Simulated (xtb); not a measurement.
# Na3H3S3 ((NaSH)3 ring): GFN2-xTB

Aim: an optimisation with harmonic vibrations of Na3H3S3 ((NaSH)3 ring). 

The calculation is run with xtb 6.7.1.

6 further runs of the same task are left out: 6 set aside as unsound or not needed.

### Step 1. Starting point

Na3H3S3 has 9 atoms, charge 0, and is taken as a singlet. Geometry: a GFN2-xTB relaxation, a rough one for these elements and not checked as a minimum. The run starts from this shape.

Bond lengths: Na1–S2 2.623 Å, S2–Na3 2.611 Å, Na3–S4 2.616 Å, S4–Na5 2.623 Å, Na1–S6 2.621 Å, Na5–S6 2.617 Å, S2–H7 1.317 Å, S4–H8 1.317 Å, S6–H9 1.318 Å. Some angles: Na1–S2–Na3 119.5°, S2–Na1–S6 122.0°, S2–Na3–S4 119.1°, Na3–S4–Na5 117.4°, S4–Na5–S6 124.1°, Na1–S6–Na5 115.3°, Na1–S2–H7 112.9°, Na3–S2–H7 113.5°, Na3–S4–H8 112.5°, Na5–S4–H8 112.3°.

### Step 2. An optimisation with harmonic vibrations at GFN2-xTB

File .CHRG:

```
0
```

File .UHF:

```
0
```

File geom.xyz:

```xyz
9

Na    -1.65258000    -1.98115000    -0.03871000
S     -0.20169000    -1.52987000     2.09882000
Na     1.59433000     0.36529000     2.05575000
S      1.48052000     2.18540000     0.17985000
Na     0.01500000     1.65547000    -1.92948000
S     -1.47195000    -0.48306000    -2.18227000
H      0.21552000    -2.63720000     2.67791000
H      2.66879000     2.65471000    -0.14147000
H     -2.64794000    -0.22958000    -2.72039000
```

Started as:

```console
xtb geom.xyz --ohess vtight --gfn 2 > run.log
```

What it wrote:

```text
* xtb version 6.7.1
[...]
          :  # basis functions                  45          :
[...]
          :  # electrons                        24          :
[...]
          :  Hamiltonian                  GFN2-xTB          :
[...]
          :  net charge                          0          :
          :  unpaired electrons                  0          :
[...]
   *** convergence criteria satisfied after 11 iterations ***
[...]
   *** GEOMETRY OPTIMIZATION CONVERGED AFTER 22 ITERATIONS ***
[...]
   *** convergence criteria satisfied after 3 iterations ***
[...]
         ::                     SUMMARY                     ::
         :::::::::::::::::::::::::::::::::::::::::::::::::::::
         :: total energy             -12.074250882854 Eh    ::
         :: gradient norm              0.000038262671 Eh/a0 ::
         :: HOMO-LUMO gap              1.497783266485 eV    ::
         ::.................................................::
         :: SCC energy               -12.115801639855 Eh    ::
         :: -> isotropic ES            0.193679827613 Eh    ::
         :: -> anisotropic ES         -0.012532328623 Eh    ::
         :: -> anisotropic XC          0.007243382038 Eh    ::
         :: -> dispersion             -0.005523223539 Eh    ::
         :: repulsion energy           0.041550757001 Eh    ::
         :: add. restraining           0.000000000000 Eh    ::
         :: total charge               0.000000000000 e     ::
         :::::::::::::::::::::::::::::::::::::::::::::::::::::
[...]
        12        2.0000           -0.3370482              -9.1715 (HOMO)
        13                         -0.2820057              -7.6738 (LUMO)
[...]
     #   Z          covCN         q      C6AA      α(0)
     1  11 Na       1.527     0.644    68.892    26.861
     2  16 S        2.405    -0.789   178.648    22.496
     3  11 Na       1.507     0.643    68.905    26.864
     4  16 S        2.405    -0.789   178.659    22.496
     5  11 Na       1.527     0.644    68.892    26.861
     6  16 S        2.403    -0.782   178.279    22.473
     7   1 H        0.924     0.143     1.443     1.879
     8   1 H        0.924     0.143     1.443     1.878
     9   1 H        0.923     0.142     1.444     1.879
[...]
molecular dipole:
                 x           y           z       tot (Debye)
 q only:        0.335      -0.170      -0.031
   full:        0.284      -0.128       0.004       0.792
molecular quadrupole (traceless):
[...]
 projected vibrational frequencies (cm⁻¹)
eigval :       -0.00    -0.00    -0.00     0.00     0.00     0.00
eigval :       17.90    19.18    41.31    46.87    48.36    71.18
eigval :      119.45   128.78   133.12   156.59   163.42   172.56
eigval :      206.54   209.76   214.18   400.16   411.65   418.23
eigval :     2507.09  2510.16  2514.26
 reduced masses (amu)
   1: 27.58   2: 27.77   3: 27.40   4: 27.29   5: 27.70   6: 27.67   7: 27.12   8: 27.48
   9: 25.98  10: 25.12  11: 24.45  12: 22.05  13:  8.61  14: 24.60  15: 12.80  16: 25.36
[...]
         ::                  THERMODYNAMIC                  ::
         :::::::::::::::::::::::::::::::::::::::::::::::::::::
         :: total free energy         -12.093660569123 Eh   ::
         ::.................................................::
         :: total energy              -12.074250882854 Eh   ::
         :: zero point energy           0.023945244272 Eh   ::
         :: G(RRHO) w/o ZPVE           -0.043354930541 Eh   ::
         :: G(RRHO) contrib.           -0.019409686269 Eh   ::
         :::::::::::::::::::::::::::::::::::::::::::::::::::::
[...]
          | TOTAL ENERGY              -12.074250882854 Eh   |
          | TOTAL ENTHALPY            -12.034954987739 Eh   |
          | TOTAL FREE ENERGY         -12.093660569123 Eh   |
          | GRADIENT NORM               0.000038256542 Eh/α |
[...]
```

Standard error:

```text
normal termination of xtb
```

It also wrote xtbopt.xyz:

```text
9
 energy: -12.074250882854 gnorm: 0.000038262671 xtb: 6.7.1
Na          -1.63309588186675       -1.94092791450397       -0.03691723804079
S           -0.18084167803602       -1.52277380267306        2.10098779441077
Na           1.65977654069840        0.33281446870287        2.06293958353325
S            1.49236855890668        2.12323241585037        0.16639246197282
Na           0.00678703952253        1.64166604688770       -1.93490755656682
S           -1.49570408774166       -0.49001295022994       -2.21813418882872
H            0.19638947540469       -2.63691265929187        2.69524455887472
H            2.64156707953241        2.69471293729412       -0.13261218324383
H           -2.68724704633297       -0.20178854201874       -2.70298323212865
```

Wall time 0.76 s (1 thread of Intel Xeon Platinum 8259CL at 2.50GHz (Skylake/Cascade Lake), shared host).

### Step 3. Summary of results

At GFN2-xTB:

| quantity | value |
| --- | --- |
| total energy at the end | -12.07425 Eh |
| dipole moment | 0.79 D |
| HOMO energy | -9.17 eV |
| LUMO energy | -7.67 eV |
| HOMO–LUMO gap | 1.50 eV |
| dispersion energy | -14.50 kJ/mol |
| mean polarisability (D4 model) | 153.7 bohr³ |
| lowest harmonic wavenumber | 18 cm⁻¹ |
| highest harmonic wavenumber | 2514 cm⁻¹ |
| zero-point energy | 62.9 kJ/mol |

**Reading.** At the final geometry: Bond lengths: Na1–S2 2.618 Å, S2–Na3 2.614 Å, Na3–S4 2.614 Å, S4–Na5 2.618 Å, Na1–S6 2.623 Å, Na5–S6 2.623 Å, S2–H7 1.318 Å, S4–H8 1.318 Å, S6–H9 1.318 Å. Some angles: Na1–S2–Na3 119.5°, S2–Na1–S6 124.2°, S2–Na3–S4 116.9°, Na3–S4–Na5 119.5°, S4–Na5–S6 124.1°, Na1–S6–Na5 112.9°, Na1–S2–H7 113.1°, Na3–S2–H7 113.9°, Na3–S4–H8 113.9°, Na5–S4–H8 113.1°. All 21 modes are real, though the softest (18 cm⁻¹) is within numerical noise. Mulliken charges run from -0.79 on S4 to +0.64 on Na5.
